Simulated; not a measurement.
# k/cubic: the cell at several levels of theory, part 3 of 3

The system is k/cubic, cubic fluorite host, a generated structure that needn't be the ground state.

Plane waves.

## 4. Relaxing with PBEsol

The cell of step 2 is the starting point.

input.yaml

```yaml
crystal:
  lattice:
    - [3.6237651462, 0.0, 0.0]
    - [0.0, 3.6237651462, 0.0]
    - [0.0, 0.0, 5.1239962565]
  atoms:
    - { symbol: Sn, position: [0.0, 0.0, 0.0] }
    - { symbol: O, position: [0.0, 0.5, 0.7487126366] }
    - { symbol: O, position: [0.0, 0.5, 0.2512873634] }
    - { symbol: Hf, position: [0.5, 0.5, 0.5] }
    - { symbol: O, position: [0.5, 0.0, 0.2512873634] }
    - { symbol: O, position: [0.5, 0.0, 0.7487126366] }
kpoints:
  mp_grid: { grid: [6, 6, 4] }
hamiltonian:
  xc: pbesol
scf:
  occupations: { method: fermi_dirac, width: 0.02 }
relax:
  f_tol: 0.005
  cell: {}
```

Command:

```sh
> dft run input.yaml --threads 2 --pin off --max-ram 29491MiB --backend cpu --events-out ev --progress --plain --runs-dir out
```

Standard output:

```text
Engine: dft, x86_64-unknown-linux-gnu
Pseudopotentials: kind: paw
Pseudopotential: Sn, paw, valence charge 14, recommended cutoff 420 eV (normal), Sn.paw
Pseudopotential: O, paw, valence charge 6, recommended cutoff 420 eV (normal), O.paw
Pseudopotential: Hf, paw, valence charge 26, recommended cutoff 420 eV (normal), Hf.paw
Functional definition: PBEsol
  exchange = pbesol_x
  correlation = pbesol_c
Crystal: 6 atoms, lattice volume = 67.287 Å³
Basis set: ecut = 420 eV, 1297 PW (Γ), exchange–correlation on 50×50×72 points (8 copies of the dense FFT grid, shifted against one another)
Bands: 39, of which v1, the nominal top of the filled ones, is band 32 counted from 1 (31 counted from 0)
Symmetry: 16 space group operations
Space group: P4/mmm (ITA 123), of the structure as read, at distance tolerance 4.1e-5 Å
k-points: 30 of 144
Non-local potential: Sn, projectors of the file, l = 0: 2, l = 1: 2, l = 2: 2, l = 3: 2
Non-local potential: O, projectors of the file, l = 0: 2, l = 1: 2, l = 2: 1
Non-local potential: Hf, projectors of the file, l = 0: 3, l = 1: 2, l = 2: 2, l = 3: 3
PAW form: soft (Blöchl's): semilocal exchange-correlation on the pseudo side does not see the compensation charge
PAW frozen core: Sn, regenerated for the run's functional, and the local potential with it (the file was generated under x = pbe(κ = 0.804, μ = 0.2195149727645171), c = pbe(β = 0.06672455060314922))
PAW frozen core: O, regenerated for the run's functional, and the local potential with it (the file was generated under x = pbe(κ = 0.804, μ = 0.2195149727645171), c = pbe(β = 0.06672455060314922))
PAW frozen core: Hf, regenerated for the run's functional, and the local potential with it (the file was generated under x = pbe(κ = 0.804, μ = 0.2195149727645171), c = pbe(β = 0.06672455060314922))
PAW one-centre angular grid: Sn, 590 points (default); XC on 64 Gauss nodes
PAW one-centre angular grid: O, 110 points (default); XC on 64 Gauss nodes
PAW one-centre angular grid: Hf, 590 points (default); XC on 64 Gauss nodes
Initial density: superposition of atomic densities (neutral atoms: chi_scale 0, normalization atom), corrected by the library's trained network
Initial wavefunctions: pseudopotential atomic-orbital guess
Functional: x = pbesol(κ = 0.804, μ = 0.12345679012345678), c = pbesol(β = 0.046)
SCF iter   1: F=—  HF=-23795.697080 eV  |F-HF|=—  |Δ(HF+E_count)|=         —  Δρ=1.37e-2  dr2=9.31e-2  ethr=1.77e-3  ⟨swp⟩=6.0  Hψ=4213  notcnv=0  defer=1
preconditioner: auto → Resta (q_TF=auto, 2.706 Å⁻¹)  ε∞=4.9  [insulator: Δε(μ)=0.440 eV  Ē_g=18.154 eV  σ=0.020 eV  W_gap=1.00  n_scr=20 (ndim 8)  ℏωp=35.6 eV  f_vac=0.052  D(μ)=0.00/eV (n_scr^D=0)  ε∞_Penn≈4.9]
SCF iter   2: F=—  HF=-23795.671401 eV  |F-HF|=—  |Δ(HF+E_count)|=   2.57e-2  Δρ=2.57e-3  dr2=3.83e-3  ethr=1.46e-4  ⟨swp⟩=2.0  Hψ=2136  notcnv=0  defer=70
SCF iter   3: F=—  HF=-23795.670931 eV  |F-HF|=—  |Δ(HF+E_count)|=   4.69e-4  Δρ=1.36e-3  dr2=1.04e-3  ethr=5.98e-6  ⟨swp⟩=2.0  Hψ=2054  notcnv=0  defer=70
SCF iter   4: F=—  HF=-23795.670952 eV  |F-HF|=—  |Δ(HF+E_count)|=   2.07e-5  Δρ=2.75e-4  dr2=4.73e-5  ethr=1.63e-6  ⟨swp⟩=2.0  Hψ=1663  notcnv=0  defer=70
SCF iter   5: F=—  HF=-23795.670832 eV  |F-HF|=—  |Δ(HF+E_count)|=   1.20e-4  Δρ=1.68e-4  dr2=1.65e-5  ethr=7.39e-8  ⟨swp⟩=2.0  Hψ=2032  notcnv=0  defer=70
SCF iter   6: F=—  HF=-23795.670836 eV  |F-HF|=—  |Δ(HF+E_count)|=   3.65e-6  Δρ=5.63e-5  dr2=3.01e-6  ethr=2.58e-8  ⟨swp⟩=2.0  Hψ=1504  notcnv=0  defer=70
SCF iter   7: F=—  HF=-23795.670837 eV  |F-HF|=—  |Δ(HF+E_count)|=   1.50e-6  Δρ=1.65e-5  dr2=3.36e-7  ethr=4.70e-9  ⟨swp⟩=2.1  Hψ=1653  notcnv=0  defer=70
SCF iter   8: F=-23795.670837 eV  HF=-23795.670837 eV  |F-HF|=1.80e-8  |Δ(HF+E_count)|=   2.63e-7  Δρ=4.98e-6  dr2=3.31e-8  ethr=1.56e-10  ⟨swp⟩=5.0  Hψ=4285  notcnv=0
SCF 1 converged in 8 iterations: F = -23795.670837 eV  dr2 = 3.31e-8
relax step   1: F+E_penalty+E_count = -23795.67083735 eV  Δ(F+E_penalty+E_count) = +0.000e0 eV  max|allowed force component| = 2.334e-2 eV/Å  Δτ_max = 0.0000 Å  P = -7.150 GPa  Ω = 67.287 Å³  (8 SCF iters, dr2 threshold 1.00e-7 eV, accepted)
Crystal: 6 atoms, lattice volume = 64.843 Å³
Basis set: ecut = 420 eV, 1245 PW (Γ), exchange–correlation on 50×50×72 points (8 copies of the dense FFT grid, shifted against one another)
Initial density: handed on by an earlier stage of this run
Initial wavefunctions: those handed on with the density
iter 1 solved again at ethr=5.36e-5 eV; its pass at ethr=3.10e-3 eV (dr2=3.43e-2 eV) is discarded
SCF iter   1: F=—  HF=-23795.743253 eV  |F-HF|=—  |Δ(HF+E_count)|=         —  Δρ=6.23e-3  dr2=3.45e-2  ethr=5.36e-5  ⟨swp⟩=2.2  Hψ=5485  notcnv=0
preconditioner: auto → Resta (q_TF=auto, 2.722 Å⁻¹)  ε∞=4.9  [insulator: Δε(μ)=0.854 eV  Ē_g=18.450 eV  σ=0.020 eV  W_gap=1.00  n_scr=20 (ndim 8)  ℏωp=36.3 eV  f_vac=0.046  D(μ)=0.00/eV (n_scr^D=0)  ε∞_Penn≈4.9]
SCF iter   2: F=—  HF=-23795.734327 eV  |F-HF|=—  |Δ(HF+E_count)|=   8.93e-3  Δρ=2.26e-3  dr2=7.29e-3  ethr=5.36e-5  ⟨swp⟩=2.1  Hψ=1728  notcnv=0
SCF iter   3: F=—  HF=-23795.732259 eV  |F-HF|=—  |Δ(HF+E_count)|=   2.07e-3  Δρ=9.70e-4  dr2=9.63e-4  ethr=1.14e-5  ⟨swp⟩=2.1  Hψ=1685  notcnv=0
SCF iter   4: F=—  HF=-23795.732097 eV  |F-HF|=—  |Δ(HF+E_count)|=   1.63e-4  Δρ=3.91e-4  dr2=1.17e-4  ethr=1.50e-6  ⟨swp⟩=2.0  Hψ=2133  notcnv=0
SCF iter   5: F=—  HF=-23795.732077 eV  |F-HF|=—  |Δ(HF+E_count)|=   1.96e-5  Δρ=1.84e-4  dr2=2.33e-5  ethr=1.82e-7  ⟨swp⟩=2.0  Hψ=1734  notcnv=0
SCF iter   6: F=—  HF=-23795.732058 eV  |F-HF|=—  |Δ(HF+E_count)|=   1.89e-5  Δρ=6.43e-5  dr2=2.04e-6  ethr=3.63e-8  ⟨swp⟩=2.1  Hψ=2131  notcnv=0
SCF iter   7: F=-23795.732061 eV  HF=-23795.732061 eV  |F-HF|=3.39e-7  |Δ(HF+E_count)|=   2.59e-6  Δρ=2.27e-5  dr2=3.18e-7  ethr=9.37e-10  ⟨swp⟩=4.9  Hψ=4347  notcnv=0
SCF 2 converged in 7 iterations: F = -23795.732061 eV  dr2 = 3.18e-7
relax step   2: F+E_penalty+E_count = -23795.73206124 eV  Δ(F+E_penalty+E_count) = -6.122e-2 eV  max|allowed force component| = 8.656e-2 eV/Å  Δτ_max = 0.0010 Å  P = +1.396 GPa  Ω = 64.843 Å³  energy of the carried Pulay correction = +1.535e-2 eV  (7 SCF iters, dr2 threshold 6.00e-7 eV, accepted)
Crystal: 6 atoms, lattice volume = 65.204 Å³
iter 1 solved again at ethr=1.54e-6 eV; its pass at ethr=3.10e-3 eV (dr2=9.87e-4 eV) is discarded
SCF iter   1: F=—  HF=-23795.732111 eV  |F-HF|=—  |Δ(HF+E_count)|=         —  Δρ=9.84e-4  dr2=9.33e-4  ethr=1.54e-6  ⟨swp⟩=2.0  Hψ=5384  notcnv=0
preconditioner: auto → Resta (q_TF=auto, 2.720 Å⁻¹)  ε∞=4.9  [insulator: Δε(μ)=0.742 eV  Ē_g=18.401 eV  σ=0.020 eV  W_gap=1.00  n_scr=20 (ndim 8)  ℏωp=36.2 eV  f_vac=0.050  D(μ)=0.00/eV (n_scr^D=0)  ε∞_Penn≈4.9]
SCF iter   2: F=—  HF=-23795.731885 eV  |F-HF|=—  |Δ(HF+E_count)|=   2.26e-4  Δρ=3.93e-4  dr2=2.12e-4  ethr=1.46e-6  ⟨swp⟩=2.2  Hψ=1570  notcnv=0
SCF iter   3: F=—  HF=-23795.731719 eV  |F-HF|=—  |Δ(HF+E_count)|=   1.65e-4  Δρ=1.45e-4  dr2=1.96e-5  ethr=3.31e-7  ⟨swp⟩=2.4  Hψ=1818  notcnv=0
SCF iter   4: F=—  HF=-23795.731715 eV  |F-HF|=—  |Δ(HF+E_count)|=   3.99e-6  Δρ=6.55e-5  dr2=3.12e-6  ethr=3.07e-8  ⟨swp⟩=2.0  Hψ=2125  notcnv=0
SCF iter   5: F=—  HF=-23795.731717 eV  |F-HF|=—  |Δ(HF+E_count)|=   1.49e-6  Δρ=3.32e-5  dr2=7.81e-7  ethr=9.37e-10  ⟨swp⟩=5.0  Hψ=4289  notcnv=0
SCF iter   6: F=-23795.731717 eV  HF=-23795.731717 eV  |F-HF|=5.41e-8  |Δ(HF+E_count)|=   2.65e-7  Δρ=9.82e-6  dr2=4.92e-8  ethr=9.37e-10  ⟨swp⟩=4.7  Hψ=4162  notcnv=0
SCF 3 converged in 6 iterations: F = -23795.731717 eV  dr2 = 4.92e-8
relax step   3: F+E_penalty+E_count = -23795.73171669 eV  Δ(F+E_penalty+E_count) = +3.446e-4 eV  max|allowed force component| = 2.508e-2 eV/Å  Δτ_max = 0.0039 Å  P = -0.058 GPa  Ω = 65.204 Å³  energy of the carried Pulay correction = +1.304e-2 eV  (6 SCF iters, dr2 threshold 6.00e-7 eV, accepted)
Crystal: 6 atoms, lattice volume = 65.205 Å³
iter 1 solved again at ethr=9.36e-9 eV; its pass at ethr=3.10e-3 eV (dr2=5.99e-6 eV) is discarded
SCF iter   1: F=—  HF=-23795.731836 eV  |F-HF|=—  |Δ(HF+E_count)|=         —  Δρ=1.68e-4  dr2=7.13e-6  ethr=9.36e-9  ⟨swp⟩=3.0  Hψ=5784  notcnv=0
preconditioner: auto → Resta (q_TF=auto, 2.720 Å⁻¹)  ε∞=4.9  [insulator: Δε(μ)=0.749 eV  Ē_g=18.403 eV  σ=0.020 eV  W_gap=1.00  n_scr=20 (ndim 8)  ℏωp=36.2 eV  f_vac=0.050  D(μ)=0.00/eV (n_scr^D=0)  ε∞_Penn≈4.9]
SCF iter   2: F=—  HF=-23795.731744 eV  |F-HF|=—  |Δ(HF+E_count)|=   9.22e-5  Δρ=8.61e-5  dr2=1.75e-6  ethr=9.36e-9  ⟨swp⟩=2.6  Hψ=1857  notcnv=0
SCF iter   3: F=—  HF=-23795.731744 eV  |F-HF|=—  |Δ(HF+E_count)|=   4.47e-8  Δρ=2.20e-5  dr2=2.58e-7  ethr=2.73e-9  ⟨swp⟩=2.3  Hψ=1987  notcnv=0
SCF iter   4: F=-23795.731744 eV  HF=-23795.731744 eV  |F-HF|=8.00e-11  |Δ(HF+E_count)|=   1.16e-7  Δρ=6.93e-6  dr2=2.76e-8  ethr=6.70e-11  ⟨swp⟩=3.1  Hψ=5040  notcnv=0
SCF 4 converged in 4 iterations: F = -23795.731744 eV  dr2 = 2.76e-8
relax step   4: F+E_penalty+E_count = -23795.73174365 eV  Δ(F+E_penalty+E_count) = -2.696e-5 eV  max|allowed force component| = 1.987e-3 eV/Å  Δτ_max = 0.0011 Å  P = -0.040 GPa  Ω = 65.205 Å³  energy of the carried Pulay correction = +1.304e-2 eV  (4 SCF iters, dr2 threshold 4.29e-8 eV, accepted)
Crystal: 6 atoms, lattice volume = 65.193 Å³
iter 1 solved again at ethr=2.28e-9 eV; its pass at ethr=3.10e-3 eV (dr2=1.46e-6 eV) is discarded
SCF iter   1: F=—  HF=-23795.731946 eV  |F-HF|=—  |Δ(HF+E_count)|=         —  Δρ=8.97e-5  dr2=1.76e-6  ethr=2.28e-9  ⟨swp⟩=3.0  Hψ=5948  notcnv=0
preconditioner: auto → Resta (q_TF=auto, 2.720 Å⁻¹)  ε∞=4.9  [insulator: Δε(μ)=0.753 eV  Ē_g=18.404 eV  σ=0.020 eV  W_gap=1.00  n_scr=20 (ndim 8)  ℏωp=36.2 eV  f_vac=0.050  D(μ)=0.00/eV (n_scr^D=0)  ε∞_Penn≈4.9]
SCF iter   2: F=—  HF=-23795.731855 eV  |F-HF|=—  |Δ(HF+E_count)|=   9.11e-5  Δρ=4.36e-5  dr2=4.39e-7  ethr=2.28e-9  ⟨swp⟩=2.0  Hψ=1535  notcnv=0
SCF iter   3: F=-23795.731855 eV  HF=-23795.731855 eV  |F-HF|=3.41e-8  |Δ(HF+E_count)|=   6.87e-8  Δρ=1.19e-5  dr2=6.87e-8  ethr=2.40e-10  ⟨swp⟩=4.5  Hψ=4198  notcnv=0
SCF 5 converged in 3 iterations: F = -23795.731855 eV  dr2 = 6.87e-8
relax step   5: F+E_penalty+E_count = -23795.73185453 eV  Δ(F+E_penalty+E_count) = -1.109e-4 eV  max|allowed force component| = 1.761e-4 eV/Å  Δτ_max = 0.0001 Å  P = +0.004 GPa  Ω = 65.193 Å³  energy of the carried Pulay correction = +1.312e-2 eV  (3 SCF iters, dr2 threshold 1.53e-7 eV, accepted)
Basis set: ecut = 420 eV, 1245 PW (Γ), exchange–correlation on 48×48×72 points (8 copies of the dense FFT grid, shifted against one another)
Initial wavefunctions: pseudopotential atomic-orbital guess (no wavefunctions were taken with the density)
iter 1 solved again at ethr=5.00e-8 eV; its pass at ethr=3.10e-3 eV (dr2=3.20e-5 eV) is discarded
SCF iter   1: F=—  HF=-23795.720891 eV  |F-HF|=—  |Δ(HF+E_count)|=         —  Δρ=2.98e-4  dr2=7.83e-6  ethr=5.00e-8  ⟨swp⟩=3.8  Hψ=7557  notcnv=0
preconditioner: auto → Resta (q_TF=auto, 2.720 Å⁻¹)  ε∞=4.9  [insulator: Δε(μ)=0.753 eV  Ē_g=18.404 eV  σ=0.020 eV  W_gap=1.00  n_scr=20 (ndim 8)  ℏωp=36.2 eV  f_vac=0.051  D(μ)=0.00/eV (n_scr^D=0)  ε∞_Penn≈4.9]
SCF iter   2: F=—  HF=-23795.720689 eV  |F-HF|=—  |Δ(HF+E_count)|=   2.02e-4  Δρ=1.47e-4  dr2=2.60e-6  ethr=1.22e-8  ⟨swp⟩=2.0  Hψ=1868  notcnv=0
SCF iter   3: F=—  HF=-23795.720698 eV  |F-HF|=—  |Δ(HF+E_count)|=   8.91e-6  Δρ=5.58e-5  dr2=2.62e-7  ethr=4.07e-9  ⟨swp⟩=2.0  Hψ=1528  notcnv=0
SCF iter   4: F=—  HF=-23795.720698 eV  |F-HF|=—  |Δ(HF+E_count)|=   2.79e-7  Δρ=5.25e-6  dr2=8.11e-9  ethr=4.09e-10  ⟨swp⟩=2.0  Hψ=1878  notcnv=0
SCF iter   5: F=—  HF=-23795.720698 eV  |F-HF|=—  |Δ(HF+E_count)|=   1.03e-8  Δρ=1.90e-6  dr2=1.38e-9  ethr=1.27e-11  ⟨swp⟩=2.0  Hψ=2130  notcnv=0
SCF iter   6: F=-23795.720698 eV  HF=-23795.720698 eV  |F-HF|=0.00e0  |Δ(HF+E_count)|=  9.42e-10  Δρ=2.71e-7  dr2=5.30e-11  ethr=1.00e-12  ⟨swp⟩=3.9  Hψ=5337  notcnv=0
SCF 6 converged in 6 iterations: F = -23795.720698 eV  dr2 = 5.30e-11
relax step   6: F+E_penalty+E_count = -23795.72069801 eV  Δ(F+E_penalty+E_count) = +1.116e-2 eV  max|allowed force component| = 2.615e-4 eV/Å  Δτ_max = 0.0000 Å  P = -0.264 GPa  Ω = 65.193 Å³  stress off target by 2.66e-1 GPa  SCF on the basis re-selected at this cell (its energy is not comparable with the rows above)  (6 SCF iters)
basis re-selected at this cell: Δ(F+E_penalty+E_count) = +1.116e-2 eV, ΔP = -0.268 GPa vs the last step (what re-selecting the basis moved, of the pressure what is left beyond the Pulay correction that the steps carried, after the strain that the cell walked since its last selection, with what the two solves' SCF thresholds leave and, on support functions, any second-order correction that the steps lacked; it is no measure of the basis error at this ecutwfc). The dense FFT grid was sized anew with the basis: this SCF ran on 24×24×36 points, the steps before it on 25×25×36, so part of this shift can come from that change (see relax.cell in the input reference). This SCF's stress stands 2.66e-1 GPa from its target on what of the cell is left free (relax.cell.stress_tol is 5.00e-2 GPa) and its largest allowed force component is 2.62e-4 eV/Å (relax.f_tol is 5.00e-3 eV/Å): not within both, so this SCF does not close the relaxation
Crystal: 6 atoms, lattice volume = 65.123 Å³
iter 1 solved again at ethr=4.95e-8 eV; its pass at ethr=3.10e-3 eV (dr2=3.17e-5 eV) is discarded
SCF iter   1: F=—  HF=-23795.721418 eV  |F-HF|=—  |Δ(HF+E_count)|=         —  Δρ=1.89e-4  dr2=3.04e-5  ethr=4.95e-8  ⟨swp⟩=2.0  Hψ=5292  notcnv=0
preconditioner: auto → Resta (q_TF=auto, 2.720 Å⁻¹)  ε∞=4.9  [insulator: Δε(μ)=0.761 eV  Ē_g=18.411 eV  σ=0.020 eV  W_gap=1.00  n_scr=20 (ndim 8)  ℏωp=36.2 eV  f_vac=0.051  D(μ)=0.00/eV (n_scr^D=0)  ε∞_Penn≈4.9]
SCF iter   2: F=—  HF=-23795.721205 eV  |F-HF|=—  |Δ(HF+E_count)|=   2.13e-4  Δρ=6.62e-5  dr2=6.25e-6  ethr=4.75e-8  ⟨swp⟩=2.0  Hψ=1506  notcnv=0
SCF iter   3: F=—  HF=-23795.721203 eV  |F-HF|=—  |Δ(HF+E_count)|=   1.67e-6  Δρ=2.87e-5  dr2=8.70e-7  ethr=9.77e-9  ⟨swp⟩=2.1  Hψ=1444  notcnv=0
SCF iter   4: F=-23795.721203 eV  HF=-23795.721203 eV  |F-HF|=4.05e-8  |Δ(HF+E_count)|=   9.78e-8  Δρ=1.10e-5  dr2=9.27e-8  ethr=2.77e-10  ⟨swp⟩=4.9  Hψ=4358  notcnv=0
SCF 7 converged in 4 iterations: F = -23795.721203 eV  dr2 = 9.27e-8
relax step   7: F+E_penalty+E_count = -23795.72120325 eV  Δ(F+E_penalty+E_count) = -5.052e-4 eV  max|allowed force component| = 3.938e-4 eV/Å  Δτ_max = 0.0001 Å  P = -0.007 GPa  Ω = 65.123 Å³  energy of the carried Pulay correction = +4.463e-4 eV  (4 SCF iters, dr2 threshold 1.78e-7 eV, accepted)
iter 1 solved again at ethr=3.25e-8 eV; its pass at ethr=3.10e-3 eV (dr2=2.08e-5 eV) is discarded
SCF iter   1: F=—  HF=-23795.720894 eV  |F-HF|=—  |Δ(HF+E_count)|=         —  Δρ=1.95e-5  dr2=1.17e-7  ethr=3.25e-8  ⟨swp⟩=4.0  Hψ=7741  notcnv=0
preconditioner: auto → Resta (q_TF=auto, 2.720 Å⁻¹)  ε∞=4.9  [insulator: Δε(μ)=0.759 eV  Ē_g=18.410 eV  σ=0.020 eV  W_gap=1.00  n_scr=20 (ndim 8)  ℏωp=36.2 eV  f_vac=0.051  D(μ)=0.00/eV (n_scr^D=0)  ε∞_Penn≈4.9]
SCF iter   2: F=—  HF=-23795.720688 eV  |F-HF|=—  |Δ(HF+E_count)|=   2.06e-4  Δρ=1.05e-5  dr2=5.26e-8  ethr=1.83e-10  ⟨swp⟩=2.2  Hψ=2137  notcnv=0
SCF iter   3: F=—  HF=-23795.720688 eV  |F-HF|=—  |Δ(HF+E_count)|=   3.21e-8  Δρ=2.97e-6  dr2=7.26e-9  ethr=8.22e-11  ⟨swp⟩=2.0  Hψ=1573  notcnv=0
SCF iter   4: F=—  HF=-23795.720688 eV  |F-HF|=—  |Δ(HF+E_count)|=  6.15e-10  Δρ=1.29e-6  dr2=1.22e-9  ethr=1.13e-11  ⟨swp⟩=2.0  Hψ=1997  notcnv=0
SCF iter   5: F=—  HF=-23795.720688 eV  |F-HF|=—  |Δ(HF+E_count)|=   1.09e-9  Δρ=5.82e-7  dr2=2.42e-10  ethr=1.91e-12  ⟨swp⟩=2.0  Hψ=2029  notcnv=0
SCF iter   6: F=-23795.720688 eV  HF=-23795.720688 eV  |F-HF|=0.00e0  |Δ(HF+E_count)|=  2.91e-10  Δρ=1.90e-7  dr2=1.63e-11  ethr=1.00e-12  ⟨swp⟩=5.0  Hψ=4309  notcnv=0
SCF 8 converged in 6 iterations: F = -23795.720688 eV  dr2 = 1.63e-11
relax step   8: F+E_penalty+E_count = -23795.72068764 eV  Δ(F+E_penalty+E_count) = +5.156e-4 eV  max|allowed force component| = 3.893e-4 eV/Å  Δτ_max = 0.0000 Å  P = -0.012 GPa  Ω = 65.123 Å³  stress off target by 1.33e-2 GPa  SCF on the basis re-selected at this cell (its energy is not comparable with the rows above)  (6 SCF iters)
basis re-selected at this cell: Δ(F+E_penalty+E_count) = +5.156e-4 eV, ΔP = -0.005 GPa vs the last step (what re-selecting the basis moved, of the pressure what is left beyond the Pulay correction that the steps carried, after the strain that the cell walked since its last selection, with what the two solves' SCF thresholds leave and, on support functions, any second-order correction that the steps lacked; it is no measure of the basis error at this ecutwfc). This SCF's stress stands 1.33e-2 GPa from its target on what of the cell is left free (relax.cell.stress_tol is 5.00e-2 GPa) and its largest allowed force component is 3.89e-4 eV/Å (relax.f_tol is 5.00e-3 eV/Å): within both
SCF converged after 6 iterations
Free energy (F): -23795.720688 eV
Harris-Foulkes:  -23795.720688 eV  (|F-HF|=0.00e0)
Internal energy: -23795.720688 eV  (E = F + TS)
E sigma→0 (E₀):  -23795.720688 eV
Fermi energy:    14.188531 eV
--- Per-component energies (eV) ---
  E_band       = 13.924021
  E_kinetic    = 1312.977349
  E_local      = -7378.887870  (includes V_loc(G=0)·N_el)
  E_nonlocal   = -1071.505010
  E_hartree    = 3489.523913
  E_xc         = -966.170023
  E_vxc        = -735.256660  (∫ρ·V_xc dr)
  E_paw        = -11492.338980  (= ΣΔE_a)
  E_vpaw       = 907.538648  (= ΣTr[D̂ρ^β])
  E_aug_tail   = 0.009907  (compensation charges beyond the density's cutoff)
  E_ewald      = -7691.007057
  E_core_change = 1.677083  (= ΣΔE_core)
  E_smearing   = -0.000000  (= −TS)
  E_closure    = -0.000000  (closes the sum)
  Σ components = -23795.720688   (vs F -23795.720688, Δ=0.00e0)
--- Forces (eV/Å), atoms counted from 1 ---
  atom   1  Sn    -0.00000000     0.00000000     0.00000000
  atom   2  O     -0.00000000     0.00000000     0.00038931
  atom   3  O      0.00000000     0.00000000    -0.00038931
  atom   4  Hf    -0.00000000    -0.00000000    -0.00000000
  atom   5  O      0.00000000     0.00000000    -0.00038931
  atom   6  O     -0.00000000     0.00000000     0.00038931
  max |Σ_I F_I| component: 1.73e-17 eV/Å
--- Stress (GPa, compression-positive) ---
       -0.013342       0.000000      -0.000000
        0.000000      -0.013342       0.000000
       -0.000000       0.000000      -0.009617
  P = ⅓ Tr σ = -0.0121 GPa (-0.121 kbar)
--- Relaxed structure (6 steps of the walk, 6 accepted, 2 SCFs on fresh bases) ---
  F+E_penalty+E_count = -23795.72068764 eV   max|allowed force component| = 3.893e-4 eV/Å   (the final SCF, on the basis selected at the relaxed cell)
  cell:  # Å, volume = 65.1228 Å³
    - [3.584212626580773, 3.270926275978531e-34, 0.0]
    - [3.270926275978531e-34, 3.584212626580773, 0.0]
    - [0.0, 0.0, 5.069270025792677]
  atoms:
    - { symbol: Sn, position: [-2.7957645072310843e-35, -3.702311909328292e-36, 0.0] }
    - { symbol: O, position: [-2.7957645072310843e-35, 0.49999999999999994, 0.7491154567504887] }
    - { symbol: O, position: [-1.3840418352629101e-36, 0.49999999999999994, 0.25088454324951115] }
    - { symbol: Hf, position: [0.49999999999999994, 0.49999999999999994, 0.5] }
    - { symbol: O, position: [0.49999999999999994, 3.771514001091439e-36, 0.25088454324951115] }
    - { symbol: O, position: [0.49999999999999994, -7.024012313959282e-36, 0.7491154567504887] }
```

Wall time 11 s (2 threads of AMD EPYC 7R13 (Zen 3), shared host); peak memory 0.56 GiB.

The steps:

```csv
step,energy change (meV/atom),largest force (eV/Å),pressure (GPa),volume (Å³/atom)
1,0.0,0.0233,-7.15,11.214
2,-10.2,0.0866,1.40,10.807
3,-10.1,0.0251,-0.06,10.867
4,-10.2,0.0020,-0.04,10.868
5,-10.2,0.0002,0.00,10.865
6,-8.3,0.0003,-0.26,10.865
7,-8.4,0.0004,-0.01,10.854
8,-8.3,0.0004,-0.01,10.854
```

Steps 6, 8 solve the same cell on a plane-wave basis chosen anew, so the energy can jump there without a move.

The table lists every geometry solved, with passes on a fresh basis, whose energies don't compare exactly with the rows above.

```
                       before   after   change
                a (Å)   3.624   3.584  -1.09 %
                c (Å)   5.124   5.069  -1.07 %
     volume (Å³/atom)  11.214  10.854  -3.22 %
shortest distance (Å)   2.215   2.192  -1.03 %
          space group  P4/mmm  P4/mmm     same
```

## 5. The cells side by side

This closing draws on all 3 parts.

```
 level  a (Å)  c (Å)  volume (Å³/atom)  space group  SCF geometries
   PBE  3.624  5.124            11.214       P4/mmm              11
r2SCAN  3.583  5.069            10.845       P4/mmm               6
PBEsol  3.584  5.069            10.854       P4/mmm               8
```

**Reading.** From the start to the first minimum the volume moved by +22.8 %. The volume runs from r2SCAN (least) to PBE (most), a spread of 3.4 %, or 1.1 % in length if all axes shared it alike. The meshes differ: PBE 8×8×6, r2SCAN 6×6×4, PBEsol 6×6×4.
